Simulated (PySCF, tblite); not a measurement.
# C4H6F2SeSi: geometry, infrared bands and NMR shifts

Wanted: the infrared bands and NMR shifts of C4H6F2SeSi (`FC1=CC[Se][SiH2][C@H]1F`), by calculation.

The runs use tblite 0.8.0 and PySCF 2.14.0, with density-fitted response routines of our own; the level of theory stands in each step. All values are computed, except where a source is named. Atoms are numbered from 0 throughout.

## Step 1: The starting structure

14 atoms, charge 0, multiplicity 1; geometry from: force field or distance geometry start.

Bonds of the start (Å): F0–C1 1.36, C1–C2 1.32, C2–C3 1.50, C3–Se4 1.95, Se4–Si5 2.31, Si5–C6 1.87, C6–F7 1.38, C6–C1 1.48, C2–H8 1.10, C3–H9 1.09, C3–H10 1.11, Si5–H11 1.47, Si5–H12 1.44, C6–H13 1.09.

## Step 2: Optimising the geometry with GFN2-xTB

What the job is given:

```
{"job": {"kind": "relax", "xc": "GFN2-xTB", "basis": "xTB"}, "charge": 0, "multiplicity": 1}
F     -0.842200    -1.638300     1.772500
C     -0.291500    -0.951400     0.730200
C      1.020900    -0.795200     0.677400
C      1.703700    -0.050600    -0.436800
Se     1.095000     1.797400    -0.514300
Si    -1.163200     1.459100    -0.169100
C     -1.194300    -0.408100    -0.307600
F     -0.693700    -0.782000    -1.532800
H      1.642300    -1.219100     1.475200
H      1.576200    -0.557600    -1.396300
H      2.766200     0.013600    -0.130400
H     -1.440400     1.899000     1.203400
H     -1.985200     2.062900    -1.183600
H     -2.194500    -0.830100    -0.209900
```

On the command line:

```sh
> OMP_NUM_THREADS=1 python probes_run.py task.json out
```

One launch serves the whole session: the jobs run in the order shown.

Standard output:

```text
step      E/eV     max force
  0    -707.03835    1.588
  1    -707.13834    0.861
  2    -707.19171    0.599
  3    -707.20746    0.429
  4    -707.22264    0.315
  5    -707.23931    0.227
  6    -707.24418    0.164
  7    -707.24942    0.155
  8    -707.25340    0.151
  9    -707.25711    0.175
 10    -707.25980    0.157
 11    -707.26205    0.135
 12    -707.26403    0.132
 13    -707.26595    0.148
 14    -707.26783    0.139
 15    -707.26977    0.136
 16    -707.27177    0.136
 17    -707.27347    0.112
 18    -707.27470    0.094
 19    -707.27583    0.096
 20    -707.27723    0.120
 21    -707.27882    0.130
 22    -707.28014    0.094
 23    -707.28101    0.071
 24    -707.28174    0.080
 25    -707.28281    0.128
 26    -707.28440    0.155
 27    -707.28615    0.123
 28    -707.28749    0.091
 29    -707.28857    0.092
 30    -707.28969    0.133
 31    -707.29082    0.130
 32    -707.29187    0.079
 33    -707.29279    0.079
 34    -707.29370    0.088
 35    -707.29472    0.113
 36    -707.29568    0.088
 37    -707.29636    0.073
 38    -707.29680    0.072
 39    -707.29712    0.056
 40    -707.29745    0.052
 41    -707.29775    0.049
 42    -707.29797    0.035
 43    -707.29812    0.033
 44    -707.29823    0.028
 45    -707.29833    0.026
 46    -707.29839    0.022
 47    -707.29842    0.012
 48    -707.29844    0.011
 49    -707.29847    0.013
 50    -707.29849    0.014
 51    -707.29850    0.010
```

Hardware: 1 thread of Arm Neoverse V2, shared host.

Along the way: (not every step is listed)

```csv
step,energy from step 0 (eV),largest force (eV/Å)
0,0.0000,1.5883
1,-0.1000,0.8607
2,-0.1534,0.5990
3,-0.1691,0.4286
4,-0.1843,0.3151
5,-0.2010,0.2266
6,-0.2058,0.1638
7,-0.2111,0.1553
8,-0.2151,0.1514
11,-0.2237,0.1351
14,-0.2295,0.1388
17,-0.2351,0.1119
20,-0.2389,0.1203
23,-0.2427,0.0706
26,-0.2460,0.1546
29,-0.2502,0.0918
32,-0.2535,0.0791
35,-0.2564,0.1135
38,-0.2584,0.0715
41,-0.2594,0.0494
44,-0.2599,0.0282
46,-0.2600,0.0219
47,-0.2601,0.0119
48,-0.2601,0.0110
49,-0.2601,0.0126
50,-0.2601,0.0140
51,-0.2601,0.0096
```

Distances of close pairs at the start and the end, largest changes first:

```csv
bond,before (Å),after (Å),change (Å)
C3–Se4,1.947,2.023,+0.076
Si5–C6,1.873,1.941,+0.069
Se4–Si5,2.309,2.255,-0.054
C2–C3,1.504,1.475,-0.029
C3–H10,1.108,1.088,-0.020
Si5–H12,1.439,1.458,+0.020
C2–H8,1.097,1.079,-0.017
C6–F7,1.375,1.389,+0.014
```

The next job starts from the end point, and lists it.

## Step 3: Harmonic vibrations with GFN2-xTB

What the job is given:

```
{"job": {"kind": "ir", "xc": "GFN2-xTB", "basis": "xTB"}, "charge": 0, "multiplicity": 1}
F     -0.793192    -1.733182     1.735081
C     -0.236173    -1.032417     0.721448
C      1.082805    -0.855637     0.676208
C      1.719096    -0.032429    -0.369101
Se     1.146908     1.902826    -0.229040
Si    -1.072526     1.502557    -0.207538
C     -1.209276    -0.433814    -0.220101
F     -0.937636    -0.826131    -1.525056
H      1.703873    -1.301068     1.438199
H      1.437683    -0.332388    -1.377841
H      2.802470    -0.015339    -0.274683
H     -1.683119     1.979961     1.029454
H     -1.742185     1.960284    -1.419621
H     -2.219407    -0.783696     0.000425
```

Standard output:

```text
mode    cm-1     km/mol
  1      65.8      3.69
  2     116.0      3.75
  3     160.1      2.01
  4     205.8      2.78
  5     260.2      7.51
  6     299.6      0.54
  7     336.7      6.93
  8     389.1      8.75
  9     394.1     25.30
 10     469.6     58.83
 11     508.7     11.30
 12     532.5      5.67
 13     564.9     12.05
 14     586.2     10.40
 15     634.6    178.31
 16     712.7    167.57
 17     738.8    261.01
 18     802.2     10.24
 19     840.2      9.69
 20     914.2     17.88
 21    1000.8     64.40
 22    1071.7      7.90
 23    1099.2     93.97
 24    1138.0      6.60
 25    1153.6     10.80
 26    1177.0     55.33
 27    1262.7      8.67
 28    1314.5     52.10
 29    1427.6      2.62
 30    1682.6     56.97
 31    2294.7    235.21
 32    2305.4    224.70
 33    2969.1     14.56
 34    2979.6      1.28
 35    3013.3      3.16
 36    3097.2      7.13
```

The strongest bands and the atoms that carry them (share of the mass-weighted mode):

```csv
cm⁻¹,km/mol,atoms
470,58.8,"H11 37 %, H12 37 %, Si5 19 %"
635,178.3,"H11 39 %, H12 33 %, C6 13 %"
713,167.6,"C6 37 %, Si5 20 %, H11 12 %, H13 12 %"
739,261.0,"H11 49 %, H12 46 %"
1001,64.4,"C6 55 %, F7 32 %"
1099,94.0,"H13 55 %, C1 16 %, C6 10 %"
2295,235.2,H11 97 %
2305,224.7,H12 97 %
```

## Step 4: Nuclear shieldings: PBE0/pcSseg-1

Settings changed since step 3:

```diff
@@ -1,2 +1,2 @@
-{"job": {"kind": "ir", "xc": "GFN2-xTB", "basis": "xTB"}, "charge": 0, "multiplicity": 1}
+{"job": {"kind": "nmr", "xc": "PBE0", "basis": "pcSseg-1"}, "charge": 0, "multiplicity": 1}
 F     -0.793192    -1.733182     1.735081
```

Level: GIAO PBE0/pcSseg-1 NMR shielding, non-relativistic, gas phase.

Standard output:

```text
coarse grid: 59896 points
cycle   1  E = -3045.5989618907  dE =  5.599e-02  |g| = 8.872e-01  |ddm| = 3.704e+00
cycle   2  E = -3045.5243936718  dE =  7.457e-02  |g| = 9.848e-01  |ddm| = 1.113e+00
cycle   3  E = -3045.6638041843  dE = -1.394e-01  |g| = 2.482e-01  |ddm| = 8.153e-01
cycle   4  E = -3045.6746881792  dE = -1.088e-02  |g| = 6.274e-02  |ddm| = 2.099e-01
cycle   5  E = -3045.6753340298  dE = -6.459e-04  |g| = 2.435e-02  |ddm| = 7.123e-02
cycle   6  E = -3045.6754595562  dE = -1.255e-04  |g| = 4.253e-03  |ddm| = 2.351e-02
cycle   7  E = -3045.6754632277  dE = -3.672e-06  |g| = 1.287e-03  |ddm| = 5.511e-03
final grid: 125272 points
cycle   8  E = -3045.6754575901  dE =  4.192e-07  |g| = 1.924e-03  |ddm| = 4.517e-03
cycle   9  E = -3045.6754563887  dE =  1.201e-06  |g| = 2.998e-03  |ddm| = 5.636e-03
cycle  10  E = -3045.6754585949  dE = -2.206e-06  |g| = 2.347e-04  |ddm| = 3.114e-03
cycle  11  E = -3045.6754586066  dE = -1.171e-08  |g| = 4.840e-05  |ddm| = 2.879e-04
cycle  12  E = -3045.6754586070  dE = -4.384e-10  |g| = 1.189e-05  |ddm| = 4.637e-05
converged SCF energy = -3045.6754586070

GIAO shielding tensors (ppm)
atom      isotropic    diamagn.    paramagn.     s11        s22        s33       span
  0 F      270.017     474.463    -204.446    191.373    301.947    316.731    125.358
  1 C       16.853     252.992    -236.139    -81.525     57.348     74.735    156.260
  2 C       64.941     257.791    -192.850    -27.477     64.593    157.705    185.182
  3 C      158.708     248.727     -90.020    128.899    163.437    183.788     54.889
  4 Se    1987.893    3000.533   -1012.640   1362.980   1901.656   2699.043   1336.063
  5 Si     368.857     878.330    -509.473    328.454    368.614    409.504     81.050
  6 C      103.274     248.273    -144.999     70.312     80.106    159.404     89.092
  7 F      412.719     474.902     -62.182    339.994    425.166    472.998    133.004
  8 H       25.339      30.306      -4.967     21.985     26.393     27.639      5.654
  9 H       27.979      30.085      -2.107     23.142     24.450     36.344     13.202
 10 H       28.564      29.429      -0.865     21.714     26.783     37.193     15.479
 11 H       26.956      27.619      -0.664     22.629     24.013     34.226     11.597
 12 H       26.369      27.498      -1.128     22.259     23.746     33.103     10.844
 13 H       25.661      28.507      -2.846     22.927     24.883     29.173      6.245
```

It took 35 s on 1 thread of Arm Neoverse V2, shared host; peak memory 0.92 GiB.

Shifts follow as δ = σ(reference) − σ, with reference shieldings (ppm) from runs at the same level and on the same kind of geometry: ¹H TMS 31.72, ¹³C TMS 186.9, ²⁹Si TMS 349.2, ¹⁹F CFCl3 170.9, ⁷⁷Se Me2Se 1758. The references are single molecules in the gas phase, so shifts against H2O, NH3, PH3, H3PO4 or CFCl3 are not on the usual liquid scales and can be off by tens of ppm.

```csv
atoms,environment,σ (ppm),δ (ppm)
C1,fully substituted alkene carbon,16.9,170.1
C2,alkene CH,64.9,122.0
C6,allylic sp3 CH bonded to F and Si,103.3,83.7
C3,allylic sp3 CH2 bonded to Se,158.7,28.2
H8,hydrogen on an alkene CH,25.34,6.38
H13,hydrogen on an allylic sp3 CH bonded to F and Si,25.66,6.06
H12,"hydrogen on a silicon bonded to C, Se, in a 6-membered ring",26.37,5.35
H11,"hydrogen on a silicon bonded to C, Se, in a 6-membered ring",26.96,4.76
H9,hydrogen on an allylic sp3 CH2 bonded to Se,27.98,3.74
H10,hydrogen on an allylic sp3 CH2 bonded to Se,28.56,3.15
F0,vinylic fluorine,270.0,-99.1
F7,fluorine on an sp3 carbon,412.7,-241.8
Se4,"selenium bonded to C, Si, in a 6-membered ring",1988,-230
Si5,"silicon bonded to C, Se, 2 H, in a 6-membered ring",368.9,-19.7
```

Charges from the same density, by scheme (e):

```csv
atoms,Mulliken,IAO,Hirshfeld,ESP fit
F0,-0.28,-0.27,-0.09,-0.21
C1,0.24,0.27,0.07,0.32
C2,-0.16,-0.20,-0.07,-0.27
C3,-0.23,-0.35,-0.07,-0.38
Se4,-0.36,-0.13,-0.06,-0.20
Si5,0.68,0.62,0.28,0.39
C6,-0.09,-0.11,-0.03,-0.22
F7,-0.33,-0.32,-0.10,-0.15
```

Mayer bond orders: F0–C1 0.93, C1–C2 1.83, C2–C3 1.03, C3–Se4 0.99, Se4–Si5 1.00, Si5–C6 0.81, C6–F7 0.83, C6–C1 1.05.

Ring of atoms C1, C2, C3, Se4, Si5, C6: NICS(0) -4.3, NICS(1) -4.2, NICS(1)zz -3.3 ppm (means of both faces; NICS(1) differs between them: -5.3 and -3.0).

## Step 5: What came out

```
                                 quantity                                   value
strongest single infrared mode (GFN2-xTB)                    739 cm⁻¹, 261 km/mol
             zero-point energy (GFN2-xTB)                           55.1 kcal/mol
   ¹³C shifts against TMS (PBE0/pcSseg-1)            170.1, 122.0, 83.7, 28.2 ppm
    ¹H shifts against TMS (PBE0/pcSseg-1)  6.38, 6.06, 5.35, 4.76, 3.74, 3.15 ppm
 ¹⁹F shifts against CFCl3 (PBE0/pcSseg-1)                       -99.1, -241.8 ppm
⁷⁷Se shifts against Me2Se (PBE0/pcSseg-1)                                -230 ppm
  ²⁹Si shifts against TMS (PBE0/pcSseg-1)                               -19.7 ppm
```

Relaxing lowered the energy by 0.260 eV in 51 steps; the close pair that moved most is C3–Se4, from 1.947 to 2.023 Å. All 36 modes are real, so the xTB geometry is a minimum. The strongest single mode, at 739 cm⁻¹, moves mainly H11 and H12. Unscaled tight-binding wavenumbers are off by several per cent, some by more. Its intensities can rank the bands wrongly. The most deshielded hydrogen is H8 (hydrogen on an alkene CH), at 6.38 ppm: attached to an sp2 carbon and in the plane of the double bond. At PBE0/pcSseg-1: Shielding is most anisotropic at Se4 (span 1336 ppm, paramagnetic term -1013 ppm). Spin-orbit coupling is left out, which matters for shieldings and couplings at and beside the heavy atoms.
